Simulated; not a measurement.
# BaH: one candidate structure, part 3 of 3

Where does BaH go from the start given, ZrSi type (Cmcm, No. 63)?

DFT PBE, scalar-relativistic, plane waves, PAW. The steps go on from the part before.

## (5) Relaxing cell and atoms (candidate A)

Input file input.yaml:

```yaml
crystal:
  lattice:
    - [1.8526254353, -6.9384684679, 0.0]
    - [1.8526254353, 6.9384684679, 0.0]
    - [0.0, 0.0, 4.0315941777]
  atoms:
    - { symbol: Ba, position: [0.3888664664, 0.6111335336, 0.75] }
    - { symbol: Ba, position: [0.6111335336, 0.3888664664, 0.25] }
    - { symbol: H, position: [0.0615457433, 0.9384542567, 0.75] }
    - { symbol: H, position: [0.9384542567, 0.0615457433, 0.25] }
basis:
  ecutwfc: 420
kpoints:
  mp_grid: { grid: [14, 14, 12] }
hamiltonian:
  xc: pbe
scf:
  occupations: { method: gaussian, width: 0.1 }
output:
  forces: true
  stress: true
  eigenvalues: true
relax:
  adjacent_minimum: "off"
  f_tol: 0.01
  max_steps: 80
  cell: { stress_tol: 0.05 }
```

Run with:

```sh
> dft run input.yaml --threads 1 --pin off --max-ram 2560MiB --backend cpu --events-out ev --progress --plain --runs-dir out
```

The program printed:

```text
Warning: RAYON_NUM_THREADS=1 ignored (pool sized by the plan → 1); use --threads N
Engine: dft, aarch64-unknown-linux-gnu
Pseudopotentials: kind: paw
Pseudopotential: Ba, paw, valence charge 10, recommended cutoff 420 eV (normal), Ba.paw
Pseudopotential: H, paw, valence charge 1, recommended cutoff 420 eV (normal), H.paw
Functional definition: PBE
  parameter kappa = 0.804
  parameter beta = 0.06672455060314922
  exchange = pbe_x(kappa = kappa, mu = beta*pi^2/3)
  correlation = pbe_c(beta = beta)
Crystal: 4 atoms, lattice volume = 103.647 Å³
Basis set: ecut = 420 eV, 2013 PW (Γ), exchange–correlation on 100×100×54 points (8 copies of the dense FFT grid, shifted against one another)
Bands: 15, of which v1, the nominal top of the filled ones, is band 11 counted from 1 (10 counted from 0)
Symmetry: 8 space group operations
Space group: Cmcm (ITA 63), of the structure as read, at distance tolerance 4.7e-5 Å
k-points: 399 of 2352
Non-local potential: Ba, projectors of the file, l = 0: 3, l = 1: 2, l = 2: 2, l = 3: 2
Non-local potential: H, projectors of the file, l = 0: 2, l = 1: 1
PAW form: soft (Blöchl's): semilocal exchange-correlation on the pseudo side does not see the compensation charge
PAW one-centre angular grid: Ba, 194 points (default); XC on 64 Gauss nodes
PAW one-centre angular grid: H, 110 points (default); XC on 64 Gauss nodes
Initial density: superposition of atomic densities (neutral atoms: chi_scale 0, normalization atom), corrected by the library's trained network
Initial wavefunctions: pseudopotential atomic-orbital guess
Functional: x = pbe(κ = 0.804, μ = 0.2195149727645171), c = pbe(β = 0.06672455060314922)
SCF iter   1: F=—  HF=-11931.646206 eV  |F-HF|=—  |Δ(HF+E_count)|=         —  Δρ=2.99e-3  dr2=4.59e-2  ethr=1.77e-3  ⟨swp⟩=6.5  Hψ=38038  notcnv=0
preconditioner: auto → Kerker (q_TF=auto, 2.107 Å⁻¹)  [metal: Δε(μ)=0.005 eV  Ē_g=11.536 eV  σ=0.100 eV  W_gap=0.03  n_scr=14 (ndim 8)  ℏωp=15.5 eV  f_vac=0.000  D(μ)=1.98/eV (n_scr^D=14)]
SCF iter   2: F=—  HF=-11931.641493 eV  |F-HF|=—  |Δ(HF+E_count)|=   4.71e-3  Δρ=2.01e-3  dr2=2.13e-2  ethr=2.09e-4  ⟨swp⟩=1.0  Hψ=9177  notcnv=0
SCF iter   3: F=—  HF=-11931.637420 eV  |F-HF|=—  |Δ(HF+E_count)|=   4.07e-3  Δρ=5.06e-4  dr2=9.71e-4  ethr=9.68e-5  ⟨swp⟩=3.0  Hψ=9994  notcnv=0
SCF iter   4: F=—  HF=-11931.637254 eV  |F-HF|=—  |Δ(HF+E_count)|=   1.66e-4  Δρ=2.29e-4  dr2=1.38e-4  ethr=4.41e-6  ⟨swp⟩=1.9  Hψ=6472  notcnv=0
SCF iter   5: F=—  HF=-11931.637237 eV  |F-HF|=—  |Δ(HF+E_count)|=   1.69e-5  Δρ=7.26e-5  dr2=1.23e-5  ethr=6.26e-7  ⟨swp⟩=2.5  Hψ=8045  notcnv=0
SCF iter   6: F=—  HF=-11931.637239 eV  |F-HF|=—  |Δ(HF+E_count)|=   1.51e-6  Δρ=1.41e-5  dr2=2.31e-7  ethr=5.61e-8  ⟨swp⟩=2.7  Hψ=10021  notcnv=0
SCF iter   7: F=-11931.637239 eV  HF=-11931.637239 eV  |F-HF|=3.91e-9  |Δ(HF+E_count)|=   1.38e-7  Δρ=2.68e-6  dr2=1.01e-8  ethr=4.55e-10  ⟨swp⟩=6.5  Hψ=33617  notcnv=0
SCF 1 converged in 7 iterations: F = -11931.637239 eV  dr2 = 1.01e-8
relax step   1: F+E_penalty+E_count = -11931.63723892 eV  Δ(F+E_penalty+E_count) = +0.000e0 eV  max|allowed force component| = 7.950e-2 eV/Å  Δτ_max = 0.0000 Å  P = +0.159 GPa  Ω = 103.647 Å³  (7 SCF iters, dr2 threshold 1.00e-7 eV, accepted)
Crystal: 4 atoms, lattice volume = 103.261 Å³
Basis set: ecut = 420 eV, 2005 PW (Γ), exchange–correlation on 100×100×54 points (8 copies of the dense FFT grid, shifted against one another)
Initial density: handed on by an earlier stage of this run
Initial wavefunctions: those handed on with the density
iter 1 solved again at ethr=3.18e-4 eV; its pass at ethr=3.10e-3 eV (dr2=6.99e-2 eV) is discarded
SCF iter   1: F=—  HF=-11931.600385 eV  |F-HF|=—  |Δ(HF+E_count)|=         —  Δρ=3.72e-3  dr2=6.68e-2  ethr=3.18e-4  ⟨swp⟩=1.2  Hψ=47419  notcnv=0
preconditioner: auto → Kerker (q_TF=auto, 2.108 Å⁻¹)  [metal: Δε(μ)=0.007 eV  Ē_g=11.487 eV  σ=0.100 eV  W_gap=0.04  n_scr=14 (ndim 8)  ℏωp=15.5 eV  f_vac=0.000  D(μ)=2.02/eV (n_scr^D=14)]
SCF iter   2: F=—  HF=-11931.593907 eV  |F-HF|=—  |Δ(HF+E_count)|=   6.48e-3  Δρ=2.48e-3  dr2=3.55e-2  ethr=3.04e-4  ⟨swp⟩=1.0  Hψ=5985  notcnv=0
SCF iter   3: F=—  HF=-11931.586001 eV  |F-HF|=—  |Δ(HF+E_count)|=   7.91e-3  Δρ=5.01e-4  dr2=1.62e-3  ethr=1.61e-4  ⟨swp⟩=2.4  Hψ=8169  notcnv=0
SCF iter   4: F=—  HF=-11931.585731 eV  |F-HF|=—  |Δ(HF+E_count)|=   2.69e-4  Δρ=1.20e-4  dr2=1.63e-5  ethr=7.37e-6  ⟨swp⟩=2.3  Hψ=9624  notcnv=0
SCF iter   5: F=—  HF=-11931.585740 eV  |F-HF|=—  |Δ(HF+E_count)|=   9.03e-6  Δρ=2.62e-5  dr2=1.26e-6  ethr=7.41e-8  ⟨swp⟩=2.4  Hψ=10201  notcnv=0
SCF iter   6: F=-11931.585741 eV  HF=-11931.585741 eV  |F-HF|=4.07e-8  |Δ(HF+E_count)|=   4.76e-7  Δρ=6.86e-6  dr2=7.28e-8  ethr=1.82e-9  ⟨swp⟩=7.8  Hψ=38582  notcnv=0
SCF 2 converged in 6 iterations: F = -11931.585741 eV  dr2 = 7.28e-8
relax step   2: F+E_penalty+E_count = -11931.58574070 eV  Δ(F+E_penalty+E_count) = +5.150e-2 eV  max|allowed force component| = 5.456e-1 eV/Å  Δτ_max = 0.1067 Å  P = +0.308 GPa  Ω = 103.261 Å³  energy of the carried Pulay correction = +8.757e-5 eV  (6 SCF iters, dr2 threshold 4.00e-7 eV, rejected (line search))
Crystal: 4 atoms, lattice volume = 104.333 Å³
Basis set: ecut = 420 eV, 2029 PW (Γ), exchange–correlation on 100×100×54 points (8 copies of the dense FFT grid, shifted against one another)
iter 1 solved again at ethr=2.26e-4 eV; its pass at ethr=3.10e-3 eV (dr2=4.98e-2 eV) is discarded
SCF iter   1: F=—  HF=-11931.650862 eV  |F-HF|=—  |Δ(HF+E_count)|=         —  Δρ=3.22e-3  dr2=5.11e-2  ethr=2.26e-4  ⟨swp⟩=1.0  Hψ=45110  notcnv=0
preconditioner: auto → Kerker (q_TF=auto, 2.105 Å⁻¹)  [metal: Δε(μ)=0.005 eV  Ē_g=11.595 eV  σ=0.100 eV  W_gap=0.03  n_scr=14 (ndim 8)  ℏωp=15.4 eV  f_vac=0.000  D(μ)=2.37/eV (n_scr^D=14)]
SCF iter   2: F=—  HF=-11931.645658 eV  |F-HF|=—  |Δ(HF+E_count)|=   5.20e-3  Δρ=2.06e-3  dr2=2.47e-2  ethr=2.26e-4  ⟨swp⟩=1.0  Hψ=5985  notcnv=0
SCF iter   3: F=—  HF=-11931.640320 eV  |F-HF|=—  |Δ(HF+E_count)|=   5.34e-3  Δρ=3.67e-4  dr2=2.99e-4  ethr=1.12e-4  ⟨swp⟩=2.4  Hψ=7653  notcnv=0
SCF iter   4: F=—  HF=-11931.640347 eV  |F-HF|=—  |Δ(HF+E_count)|=   2.77e-5  Δρ=9.70e-5  dr2=1.18e-5  ethr=1.36e-6  ⟨swp⟩=2.4  Hψ=9563  notcnv=0
SCF iter   5: F=—  HF=-11931.640352 eV  |F-HF|=—  |Δ(HF+E_count)|=   4.45e-6  Δρ=2.22e-5  dr2=7.36e-7  ethr=5.35e-8  ⟨swp⟩=2.2  Hψ=10066  notcnv=0
SCF iter   6: F=—  HF=-11931.640352 eV  |F-HF|=—  |Δ(HF+E_count)|=   5.15e-7  Δρ=5.89e-6  dr2=6.52e-8  ethr=3.34e-9  ⟨swp⟩=2.4  Hψ=8842  notcnv=0
SCF iter   7: F=—  HF=-11931.640352 eV  |F-HF|=—  |Δ(HF+E_count)|=   2.43e-8  Δρ=1.40e-6  dr2=3.69e-9  ethr=2.96e-10  ⟨swp⟩=2.9  Hψ=9934  notcnv=0
SCF iter   8: F=—  HF=-11931.640352 eV  |F-HF|=—  |Δ(HF+E_count)|=  9.97e-10  Δρ=3.17e-7  dr2=1.61e-10  ethr=1.68e-11  ⟨swp⟩=2.7  Hψ=10012  notcnv=0
SCF iter   9: F=-11931.640352 eV  HF=-11931.640352 eV  |F-HF|=7.28e-12  |Δ(HF+E_count)|=  8.73e-11  Δρ=5.97e-8  dr2=4.46e-12  ethr=1.00e-12  ⟨swp⟩=5.4  Hψ=26254  notcnv=0
SCF 3 converged in 9 iterations: F = -11931.640352 eV  dr2 = 4.46e-12
relax step   3: F+E_penalty+E_count = -11931.64035224 eV  Δ(F+E_penalty+E_count) = -3.113e-3 eV  max|allowed force component| = 4.980e-3 eV/Å  Δτ_max = 0.0153 Å  P = +0.051 GPa  Ω = 104.333 Å³  energy of the carried Pulay correction = -1.544e-4 eV  (9 SCF iters, accepted)
Crystal: 4 atoms, lattice volume = 104.651 Å³
iter 1 solved again at ethr=3.99e-7 eV; its pass at ethr=3.10e-3 eV (dr2=8.79e-5 eV) is discarded
SCF iter   1: F=—  HF=-11931.640459 eV  |F-HF|=—  |Δ(HF+E_count)|=         —  Δρ=1.92e-4  dr2=8.53e-5  ethr=3.99e-7  ⟨swp⟩=2.2  Hψ=42604  notcnv=0
preconditioner: auto → Kerker (q_TF=auto, 2.104 Å⁻¹)  [metal: Δε(μ)=0.002 eV  Ē_g=11.572 eV  σ=0.100 eV  W_gap=0.01  n_scr=14 (ndim 8)  ℏωp=15.4 eV  f_vac=0.000  D(μ)=2.11/eV (n_scr^D=14)]
SCF iter   2: F=—  HF=-11931.640450 eV  |F-HF|=—  |Δ(HF+E_count)|=   9.15e-6  Δρ=1.13e-4  dr2=3.53e-5  ethr=3.88e-7  ⟨swp⟩=1.0  Hψ=5985  notcnv=0
SCF iter   3: F=—  HF=-11931.640443 eV  |F-HF|=—  |Δ(HF+E_count)|=   7.11e-6  Δρ=1.96e-5  dr2=1.33e-6  ethr=1.60e-7  ⟨swp⟩=2.9  Hψ=9563  notcnv=0
SCF iter   4: F=—  HF=-11931.640443 eV  |F-HF|=—  |Δ(HF+E_count)|=   1.15e-7  Δρ=6.42e-6  dr2=5.41e-8  ethr=6.06e-9  ⟨swp⟩=2.2  Hψ=9493  notcnv=0
SCF iter   5: F=-11931.640443 eV  HF=-11931.640443 eV  |F-HF|=5.46e-12  |Δ(HF+E_count)|=   1.81e-9  Δρ=1.09e-6  dr2=2.11e-9  ethr=1.71e-10  ⟨swp⟩=5.7  Hψ=28583  notcnv=0
SCF 4 converged in 5 iterations: F = -11931.640443 eV  dr2 = 2.11e-9
relax step   4: F+E_penalty+E_count = -11931.64044279 eV  Δ(F+E_penalty+E_count) = -9.055e-5 eV  max|allowed force component| = 1.023e-3 eV/Å  Δτ_max = 0.0044 Å  P = +0.005 GPa  Ω = 104.651 Å³  energy of the carried Pulay correction = -2.257e-4 eV  (5 SCF iters, dr2 threshold 3.76e-8 eV, accepted)
Initial wavefunctions: pseudopotential atomic-orbital guess (no wavefunctions were taken with the density)
iter 1 solved again at ethr=1.33e-6 eV; its pass at ethr=3.10e-3 eV (dr2=2.92e-4 eV) is discarded
SCF iter   1: F=—  HF=-11931.640596 eV  |F-HF|=—  |Δ(HF+E_count)|=         —  Δρ=5.57e-5  dr2=1.01e-7  ethr=1.33e-6  ⟨swp⟩=2.7  Hψ=53478  notcnv=0
eigensolver tolerance schedule: the retry pair's looser diagonalisation over-reported the residual by 2878.00 of it (diagonalisation noise at an unbounded share of the residual, at the tolerance the schedule requests for it); recorded, not acted on — ethr = c·dr2/N_el stays at c = 1.0e-1
preconditioner: auto → Kerker (q_TF=auto, 2.104 Å⁻¹)  [metal: Δε(μ)=0.002 eV  Ē_g=11.575 eV  σ=0.100 eV  W_gap=0.01  n_scr=14 (ndim 8)  ℏωp=15.4 eV  f_vac=0.000  D(μ)=2.12/eV (n_scr^D=14)]
SCF iter   2: F=—  HF=-11931.640679 eV  |F-HF|=—  |Δ(HF+E_count)|=   8.25e-5  Δρ=2.83e-5  dr2=2.60e-8  ethr=4.60e-10  ⟨swp⟩=2.7  Hψ=12639  notcnv=0
SCF iter   3: F=—  HF=-11931.640688 eV  |F-HF|=—  |Δ(HF+E_count)|=   9.61e-6  Δρ=7.93e-7  dr2=3.21e-10  ethr=1.18e-10  ⟨swp⟩=2.1  Hψ=7670  notcnv=0
SCF iter   4: F=—  HF=-11931.640688 eV  |F-HF|=—  |Δ(HF+E_count)|=   2.49e-9  Δρ=2.74e-7  dr2=9.32e-11  ethr=1.00e-12  ⟨swp⟩=5.8  Hψ=28205  notcnv=0
SCF iter   5: F=-11931.640688 eV  HF=-11931.640688 eV  |F-HF|=7.28e-12  |Δ(HF+E_count)|=  2.46e-10  Δρ=6.80e-8  dr2=4.33e-12  ethr=1.00e-12  ⟨swp⟩=4.0  Hψ=20979  notcnv=0
SCF 5 converged in 5 iterations: F = -11931.640688 eV  dr2 = 4.33e-12
relax step   5: F+E_penalty+E_count = -11931.64068828 eV  Δ(F+E_penalty+E_count) = -2.455e-4 eV  max|allowed force component| = 1.067e-3 eV/Å  Δτ_max = 0.0000 Å  P = +0.007 GPa  Ω = 104.651 Å³  stress off target by 1.04e-2 GPa  SCF on the basis re-selected at this cell (its energy is not comparable with the rows above)  (5 SCF iters)
basis re-selected at this cell: Δ(F+E_penalty+E_count) = -2.455e-4 eV, ΔP = +0.002 GPa vs the last step (what re-selecting the basis moved, of the pressure what is left beyond the Pulay correction that the steps carried, after the strain that the cell walked since its last selection, with what the two solves' SCF thresholds leave and, on support functions, any second-order correction that the steps lacked; it is no measure of the basis error at this ecutwfc). This SCF's stress stands 1.04e-2 GPa from its target on what of the cell is left free (relax.cell.stress_tol is 5.00e-2 GPa) and its largest allowed force component is 1.07e-3 eV/Å (relax.f_tol is 1.00e-2 eV/Å): within both
SCF converged after 5 iterations
Free energy (F): -11931.640688 eV
Harris-Foulkes:  -11931.640688 eV  (|F-HF|=7.28e-12)
Internal energy: -11931.630095 eV  (E = F + TS)
E sigma→0 (E₀):  -11931.635392 eV
Entropy (-TS):   -0.010593 eV (-2.648 meV/atom)
Fermi energy:    7.744538 eV
--- Per-component energies (eV) ---
  E_band       = -131.588029
  E_kinetic    = 362.325749
  E_local      = -683.224427  (includes V_loc(G=0)·N_el)
  E_nonlocal   = 116.800400
  E_hartree    = 219.534107
  E_xc         = -353.589219
  E_vxc        = -293.910189  (∫ρ·V_xc dr)
  E_paw        = -10452.586838  (= ΣΔE_a)
  E_vpaw       = -72.645589  (= ΣTr[D̂ρ^β])
  E_aug_tail   = -0.002172  (compensation charges beyond the density's cutoff)
  E_ewald      = -1140.887694
  E_smearing   = -0.010593  (= −TS)
  E_closure    = -0.000000  (closes the sum)
  Σ components = -11931.640688   (vs F -11931.640688, Δ=0.00e0)
--- Forces (eV/Å), atoms counted from 1 ---
  atom   1  Ba    -0.00000000    -0.00106690    -0.00000000
  atom   2  Ba     0.00000000     0.00106690     0.00000000
  atom   3  H     -0.00000000     0.00064291    -0.00000000
  atom   4  H      0.00000000    -0.00064291     0.00000000
  max |Σ_I F_I| component: 6.83e-18 eV/Å
--- Stress (GPa, compression-positive) ---
        0.006054      -0.000000       0.000000
       -0.000000       0.004301      -0.000000
        0.000000      -0.000000       0.010425
  P = ⅓ Tr σ = 0.0069 GPa (0.069 kbar)
--- Band table (eV; the first three rows and the last of 399) ---
  k-point 0: bands = ["-21.2945", "-21.1668", "-6.9381", "-6.2716", "-6.0055", "-5.9714", "-5.9411", "-5.8474", "2.3687", "3.8797", "7.2124", "7.8459", "8.2360", "9.4159", "9.7674"]
  k-point 1: bands = ["-21.2891", "-21.1656", "-6.9251", "-6.3287", "-6.0540", "-5.9706", "-5.9359", "-5.8453", "2.4598", "3.9686", "7.2716", "7.8740", "8.2364", "9.1251", "9.7958"]
  k-point 2: bands = ["-21.2739", "-21.1629", "-6.8919", "-6.4696", "-6.1775", "-5.9828", "-5.9215", "-5.8401", "2.7129", "4.1948", "7.4255", "7.9138", "8.2221", "8.6790", "9.9130"]
  k-point 398: bands = ["-21.1812", "-21.1812", "-7.0155", "-7.0155", "-6.1753", "-6.1753", "-5.8401", "-5.8401", "4.2633", "4.2633", "7.2539", "7.2539", "8.0624", "8.0624", "10.7323"]
--- Relaxed structure (4 steps of the walk, 3 accepted, 1 SCFs on fresh bases) ---
  F+E_penalty+E_count = -11931.64068828 eV   max|allowed force component| = 1.067e-3 eV/Å   (the final SCF, on the basis selected at the relaxed cell)
  cell:  # Å, volume = 104.6507 Å³
    - [1.8472594996925673, -7.019017964663502, 0.0]
    - [1.8472594996925673, 7.019017964663502, 0.0]
    - [0.0, 0.0, 4.035598882055504]
  atoms:
    - { symbol: Ba, position: [0.38803265030765893, 0.6119673496923411, 0.75] }
    - { symbol: Ba, position: [0.6119673496923411, 0.38803265030765893, 0.25000000000000006] }
    - { symbol: H, position: [0.06012685597253942, 0.9398731440274606, 0.75] }
    - { symbol: H, position: [0.9398731440274606, 0.06012685597253942, 0.25000000000000006] }
```

It took 3.8 min on 1 thread of Arm Neoverse V1, shared host; peak memory 0.83 GiB.

The steps of the relaxation:

| step | E - E(step 1) (eV/cell) | largest force component (eV/Å) | pressure (GPa) | volume (Å³) |
| --- | --- | --- | --- | --- |
| 1 | 0.0000 | 0.0795 | 0.16 | 103.65 |
| 2 | 0.0515 | 0.5456 | 0.31 | 103.26 |
| 3 | -0.0031 | 0.0050 | 0.05 | 104.33 |
| 4 | -0.0032 | 0.0010 | 0.01 | 104.65 |
| 5 | -0.0034 | 0.0011 | 0.01 | 104.65 |

Step 1 is the start. Step 5 repeats the geometry before it on a plane-wave basis chosen anew for that cell, so its energy need not be comparable with the rows above. Step 2 was tried and not accepted.

Lengths and angles in the start's conventional setting:

|  | before | after | change |
| --- | --- | --- | --- |
| a (Å) | 3.705 | 3.695 | -0.3 % |
| b (Å) | 13.877 | 14.038 | +1.2 % |
| c (Å) | 4.032 | 4.036 | +0.1 % |
| volume (Å³/atom) | 25.91 | 26.16 | +1.0 % |
| shortest distance (Å) | 2.642 | 2.631 | -0.4 % |
| space group (0.01 Å) | Cmcm | Cmcm | same |

The run keeps the 8 symmetry operations of the start, so it could not have lowered the symmetry.

## (6) Ranking

The summary covers parts 1 to 3.

Formation energies count from the elements, computed with the same settings in runs not shown here.

Rows marked E are candidates relaxed earlier by the same steps.

| candidate | start | space group at the end | atoms | volume (Å³/atom) | energy above the lowest (meV/atom) | gap on the mesh (eV) | formation energy (eV/atom) |
| --- | --- | --- | --- | --- | --- | --- | --- |
| E1 | wurtzite type (P6_3mc, No. 186) | P6_3/mmc | 4 | 28.31 | 0.0 | 0.00 | -0.287 |
| A | ZrSi type (Cmcm, No. 63) | Cmcm | 4 | 26.16 | 83.7 | 0.00 | -0.203 |

E1 (P6_3/mmc) is lowest, 84 meV/atom under A. Other structures, not tried here, may lie lower. With -0.29 eV/atom the lowest lies under the elements, which doesn't yet make it stable against other compounds of them.
